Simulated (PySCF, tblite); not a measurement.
# C₃H₃F₆P: changes of charge, part 2 of 3

tblite 0.8.0 and PySCF 2.14.0. Atoms count from 0.

## 8. Optimising the geometry with GFN2-xTB

This step treats C3H3F6P+ (doublet), labelled `C[P+](C(F)(F)F)C(F)(F)F` (the label fixes atoms and charge, not where charge and spin sit).

Job settings and geometry (Å):

```
{"job": {"kind": "relax", "xc": "GFN2-xTB", "basis": "xTB"}, "charge": 1, "multiplicity": 2}
C     -0.850500    -1.401100    -0.086900
P     -0.224200     0.090200    -0.984500
C     -0.763400     1.399000     0.268100
F     -0.598700     1.116900     1.528600
F     -0.158100     2.551500     0.036400
F     -2.103400     1.594200     0.080100
C      1.583700    -0.024200    -0.388100
F      1.744700    -0.222100     0.936900
F      2.165400    -1.068500    -1.006000
F      2.239400     1.073500    -0.690900
H     -0.577800    -1.419700     0.969200
H     -0.500000    -2.300300    -0.592300
H     -1.974600    -1.386500    -0.144200
```

The program printed:

```text
step      E/eV     max force
  0   -1042.02222    2.929
  1   -1042.30527    1.627
  2   -1042.40972    0.851
  3   -1042.45631    0.564
  4   -1042.48512    0.279
  5   -1042.49460    0.261
  6   -1042.50812    0.338
  7   -1042.51718    0.370
  8   -1042.52506    0.228
  9   -1042.52918    0.173
 10   -1042.53133    0.116
 11   -1042.53252    0.143
 12   -1042.53365    0.124
 13   -1042.53463    0.082
 14   -1042.53547    0.087
 15   -1042.53640    0.124
 16   -1042.53774    0.151
 17   -1042.53940    0.133
 18   -1042.54070    0.070
 19   -1042.54118    0.036
 20   -1042.54133    0.033
 21   -1042.54142    0.025
 22   -1042.54149    0.019
 23   -1042.54154    0.016
 24   -1042.54158    0.020
 25   -1042.54161    0.018
 26   -1042.54164    0.011
 27   -1042.54166    0.013
 28   -1042.54168    0.014
 29   -1042.54170    0.012
 30   -1042.54172    0.010
```

Along the way:

```
step  energy from step 0 (eV)  largest force (eV/Å)
   0                   0.0000                2.9290
   1                  -0.2831                1.6272
   2                  -0.3875                0.8509
   3                  -0.4341                0.5639
   4                  -0.4629                0.2795
   5                  -0.4724                0.2606
   6                  -0.4859                0.3382
   7                  -0.4950                0.3698
   8                  -0.5028                0.2282
   9                  -0.5070                0.1730
  10                  -0.5091                0.1160
  11                  -0.5103                0.1430
  12                  -0.5114                0.1239
  13                  -0.5124                0.0824
  14                  -0.5132                0.0870
  15                  -0.5142                0.1236
  16                  -0.5155                0.1507
  17                  -0.5172                0.1333
  18                  -0.5185                0.0700
  19                  -0.5190                0.0359
  20                  -0.5191                0.0331
  21                  -0.5192                0.0248
  22                  -0.5193                0.0192
  23                  -0.5193                0.0163
  24                  -0.5194                0.0203
  25                  -0.5194                0.0185
  26                  -0.5194                0.0112
  27                  -0.5194                0.0130
  28                  -0.5195                0.0139
  29                  -0.5195                0.0116
  30                  -0.5195                0.0099
```

Distances of close pairs at the start and the end, largest changes first:

```
  bond  before (Å)  after (Å)  change (Å)
 P1–C2       1.890      1.949      +0.059
 C0–P1       1.850      1.792      -0.057
 C2–F5       1.367      1.311      -0.056
 P1–C6       1.907      1.948      +0.041
 C6–F8       1.346      1.312      -0.034
C0–H12       1.126      1.094      -0.032
 C2–F3       1.302      1.327      +0.025
 C6–F7       1.349      1.327      -0.022
```

The end geometry stands in the next job.

## 9. Vibrational analysis with GFN2-xTB

Job settings and geometry (Å):

```
{"job": {"kind": "ir", "xc": "GFN2-xTB", "basis": "xTB"}, "charge": 1, "multiplicity": 2}
C     -0.899335    -1.443823    -0.093097
P     -0.191625     0.043895    -0.799332
C     -0.852437     1.522091     0.285141
F     -0.635028     1.146460     1.538823
F     -0.205348     2.625966     0.021539
F     -2.140476     1.655890     0.081001
C      1.715610    -0.038792    -0.412913
F      1.782173    -0.227018     0.899421
F      2.224477    -1.076133    -1.033764
F      2.323235     1.067360    -0.746276
H     -0.627280    -1.514896     0.970336
H     -0.521118    -2.331104    -0.609529
H     -1.990176    -1.426929    -0.174979
```

The program printed:

```text
mode    cm-1     km/mol
  1     -17.5      0.24
  2      37.7      3.83
  3      75.3      6.34
  4     119.9      0.02
  5     138.6      1.78
  6     147.7      9.09
  7     180.1      6.12
  8     216.0      0.29
  9     234.1      0.68
 10     291.0      8.38
 11     377.7     23.59
 12     418.5     36.26
 13     456.1      1.99
 14     462.8      3.91
 15     467.9     19.39
 16     478.4      4.72
 17     649.6     48.99
 18     655.1    133.33
 19     790.1     15.44
 20     823.9     17.98
 21     869.1     49.69
 22     956.7    398.13
 23    1003.6    205.70
 24    1102.9    274.82
 25    1129.8    355.15
 26    1164.7     67.91
 27    1190.7    433.64
 28    1273.9     52.27
 29    1287.9     35.97
 30    1345.8     38.27
 31    2879.4     88.83
 32    2962.8     28.08
 33    2965.8     81.50
ZPE 162.520  H(298)-E 195.877  G(298)-E 61.734 kJ/mol  S 449.92 J/(mol K)
```

The strongest bands and the atoms that carry them (share of the mass-weighted mode):

```
cm⁻¹  km/mol                               atoms
 655   133.3           C6 19 %, C2 18 %, F8 10 %
 957   398.1  C6 25 %, C2 24 %, F7 12 %, F3 11 %
1004   205.7  C2 27 %, C6 26 %, F3 12 %, F7 12 %
1103   274.8                    C6 36 %, C2 31 %
1130   355.1                    C2 37 %, C6 32 %
1191   433.6           C6 37 %, C2 33 %, F9 11 %
2879    88.8                            H10 93 %
2966    81.5                  H12 62 %, H11 34 %
```

## 10. Geometry optimisation at PBE0-D3(BJ)/def2-SVP

This step treats C₃H₃F₆P+ (doublet), labelled `C[P+](C(F)(F)F)C(F)(F)F` (the label fixes atoms and charge, not where charge and spin sit).

The job, as its differences from that of step 9:

```diff
@@ -1,2 +1,2 @@
-{"job": {"kind": "ir", "xc": "GFN2-xTB", "basis": "xTB"}, "charge": 1, "multiplicity": 2}
+{"job": {"xc": "PBE0", "basis": "def2-SVP", "d3": "d3bj", "grid": 1, "kind": "geom"}, "charge": 1, "multiplicity": 2}
 C     -0.899335    -1.443823    -0.093097
```

The program printed:

```text
step   0  E = -1054.71811142  max force = 0.020455
step   1  E = -1054.72112503  max force = 0.004495
step   2  E = -1054.72134008  max force = 0.002397
step   3  E = -1054.72142970  max force = 0.000870
step   4  E = -1054.72144410  max force = 0.000885
step   5  E = -1054.72144788  max force = 0.000834
step   6  E = -1054.72144911  max force = 0.000577
step   7  E = -1054.72145524  max force = 0.000583
step   8  E = -1054.72146733  max force = 0.000693
step   9  E = -1054.72147915  max force = 0.000985
step  10  E = -1054.72149138  max force = 0.000921
step  11  E = -1054.72150078  max force = 0.000862
step  12  E = -1054.72150904  max force = 0.001190
step  13  E = -1054.72151772  max force = 0.001471
step  14  E = -1054.72153152  max force = 0.001594
step  15  E = -1054.72155079  max force = 0.001395
step  16  E = -1054.72157801  max force = 0.000947
step  17  E = -1054.72159030  max force = 0.000809
step  18  E = -1054.72160139  max force = 0.000410
optimisation converged
```

Wall time 7.4 min (1 thread of Intel Xeon Platinum 8259CL at 2.50GHz, shared host); peak memory 0.75 GiB.

Step by step:

```
step  energy from step 0 (eV)  largest force component (eV/Å)
   0                   0.0000                          1.0518
   1                  -0.0820                          0.2311
   2                  -0.0879                          0.1233
   3                  -0.0903                          0.0447
   4                  -0.0907                          0.0455
   5                  -0.0908                          0.0429
   6                  -0.0908                          0.0297
   7                  -0.0910                          0.0300
   8                  -0.0913                          0.0356
   9                  -0.0916                          0.0507
  10                  -0.0920                          0.0474
  11                  -0.0922                          0.0443
  12                  -0.0925                          0.0612
  13                  -0.0927                          0.0756
  14                  -0.0931                          0.0820
  15                  -0.0936                          0.0717
  16                  -0.0943                          0.0487
  17                  -0.0947                          0.0416
  18                  -0.0950                          0.0211
```

Close pairs (by a distance rule), those that changed most:

```
  bond  before (Å)  after (Å)  change (Å)
 P1–C6       1.948      1.916      -0.032
 P1–C2       1.949      1.918      -0.031
 C6–F7       1.327      1.317      -0.010
 C2–F3       1.327      1.317      -0.010
 C0–P1       1.792      1.785      -0.008
C0–H11       1.094      1.102      +0.008
C0–H10       1.100      1.107      +0.007
C0–H12       1.094      1.101      +0.007
```

The final coordinates are the input of the step that follows.

```
                         at the end point                value
rotational constants (GHz, main isotopes)  1.736, 0.858, 0.728
                                     ⟨S²⟩                0.753
```

## 11. Harmonic vibrations (C₃H₃F₆P+ (doublet), C[P+](C(F)(F)F)C(F)(F)F): PBE0-D3(BJ)/def2-SVP

Job settings and geometry (Å):

```
{"job": {"xc": "PBE0", "basis": "def2-SVP", "d3": "d3bj", "grid": 2, "kind": "hessian"}, "charge": 1, "multiplicity": 2}
C     -1.085915    -1.387648    -0.027499
P     -0.174116     0.026966    -0.621045
C     -0.670769     1.634640     0.298640
F     -0.411025     1.440621     1.574640
F      0.029983     2.632121    -0.171238
F     -1.954677     1.822142     0.116529
C      1.713506    -0.236890    -0.429537
F      1.944120    -0.364621     0.861079
F      2.030679    -1.340201    -1.063139
F      2.350569     0.793284    -0.915562
H     -0.854494    -1.510788     1.048461
H     -0.769867    -2.286123    -0.581183
H     -2.165941    -1.217388    -0.160458
```

The program printed:

```text
coarse grid: 13264 points
cycle   1  E = -1054.2764763847  dE =  2.170e+00  |g| = 9.183e-01  |ddm| = 2.721e+00
cycle   2  E = -1053.8554903507  dE =  4.210e-01  |g| = 1.474e+00  |ddm| = 1.766e+00
cycle   3  E = -1054.5915013107  dE = -7.360e-01  |g| = 6.053e-02  |ddm| = 1.090e+00
cycle   4  E = -1054.5923936483  dE = -8.923e-04  |g| = 3.574e-02  |ddm| = 7.658e-02
cycle   5  E = -1054.5928562104  dE = -4.626e-04  |g| = 1.207e-02  |ddm| = 3.806e-02
cycle   6  E = -1054.5929082230  dE = -5.201e-05  |g| = 2.829e-03  |ddm| = 1.070e-02
cycle   7  E = -1054.5929136022  dE = -5.379e-06  |g| = 1.044e-03  |ddm| = 4.634e-03
final grid: 131296 points
cycle   8  E = -1054.7214992792  dE = -3.831e-05  |g| = 5.322e-03  |ddm| = 1.632e-02
cycle   9  E = -1054.7214930812  dE =  6.198e-06  |g| = 6.739e-03  |ddm| = 9.109e-03
cycle  10  E = -1054.7215113444  dE = -1.826e-05  |g| = 4.296e-04  |ddm| = 5.226e-03
cycle  11  E = -1054.7215114231  dE = -7.875e-08  |g| = 1.592e-04  |ddm| = 5.786e-04
cycle  12  E = -1054.7215114423  dE = -1.913e-08  |g| = 5.134e-05  |ddm| = 2.557e-04
cycle  13  E = -1054.7215114453  dE = -3.034e-09  |g| = 2.769e-05  |ddm| = 1.283e-04
cycle  14  E = -1054.7215114460  dE = -6.867e-10  |g| = 9.708e-06  |ddm| = 6.378e-05
cycle  15  E = -1054.7215114460  dE = -6.457e-11  |g| = 4.652e-06  |ddm| = 1.952e-05
converged SCF energy = -1054.7215114460

mode    cm-1
  1      -7.4
  2      39.5
  3      79.2
  4     122.0
  5     139.5
  6     148.3
  7     214.3
  8     250.9
  9     259.1
 10     339.1
 11     407.1
 12     464.0
 13     541.8
 14     548.1
 15     552.7
 16     567.2
 17     759.1
 18     781.4
 19     807.5
 20     839.2
 21     898.2
 22    1096.5
 23    1158.8
 24    1274.6
 25    1278.3
 26    1307.5
 27    1316.5
 28    1352.8
 29    1372.9
 30    1393.4
 31    3024.6
 32    3146.4
 33    3185.8
ZPE 177.489  H(298)-E 209.010  G(298)-E 77.165 kJ/mol  S 442.21 J/(mol K)
```

It took 26 min on 1 thread of Intel Xeon Platinum 8259CL at 2.50GHz, shared host; peak memory 2.5 GiB.

Zero-point energy 177.49 kJ/mol (xTB gave 162.52).

## 12. Single point (C₃H₃F₆P): wB97X-D3(BJ)/ma-def2-SVP

Geometry: PBE0-D3(BJ)/def2-SVP, that of another charge or spin state.

The job, as its differences from that of step 11:

```diff
@@ -1,2 +1,2 @@
-{"job": {"xc": "PBE0", "basis": "def2-SVP", "d3": "d3bj", "grid": 2, "kind": "hessian"}, "charge": 1, "multiplicity": 2}
+{"job": {"kind": "sp", "xc": "wB97X", "basis": "ma-def2-SVP", "d3": "d3bj", "grid": 2}, "charge": 0, "multiplicity": 1}
 C     -1.085915    -1.387648    -0.027499
```

The program printed:

```text
coarse grid: 13264 points
cycle   1  E = -1055.5363370020  dE =  2.046e+00  |g| = 1.252e+00  |ddm| = 4.154e+00
cycle   2  E = -1055.5745188525  dE = -3.818e-02  |g| = 1.297e+00  |ddm| = 2.128e+00
cycle   3  E = -1055.8411799689  dE = -2.667e-01  |g| = 8.228e-02  |ddm| = 1.059e+00
cycle   4  E = -1055.8424815576  dE = -1.302e-03  |g| = 2.788e-02  |ddm| = 1.273e-01
cycle   5  E = -1055.8427015087  dE = -2.200e-04  |g| = 7.011e-03  |ddm| = 5.254e-02
cycle   6  E = -1055.8427149316  dE = -1.342e-05  |g| = 3.053e-03  |ddm| = 1.573e-02
cycle   7  E = -1055.8427173755  dE = -2.444e-06  |g| = 8.362e-04  |ddm| = 6.144e-03
final grid: 131296 points
cycle   8  E = -1055.9921758131  dE = -3.962e-05  |g| = 6.616e-03  |ddm| = 3.254e-02
cycle   9  E = -1055.9921766054  dE = -7.923e-07  |g| = 6.418e-03  |ddm| = 8.630e-03
cycle  10  E = -1055.9921827007  dE = -6.095e-06  |g| = 3.511e-04  |ddm| = 4.145e-03
cycle  11  E = -1055.9921827309  dE = -3.013e-08  |g| = 1.417e-04  |ddm| = 8.224e-04
cycle  12  E = -1055.9921827384  dE = -7.495e-09  |g| = 3.986e-05  |ddm| = 3.909e-04
converged SCF energy = -1055.9921827384
```

Run time: 21 s. Hardware: 1 thread of Intel Xeon Platinum 8259CL at 2.50GHz, shared host; peak memory 0.99 GiB.

[end of part 2 of 3]
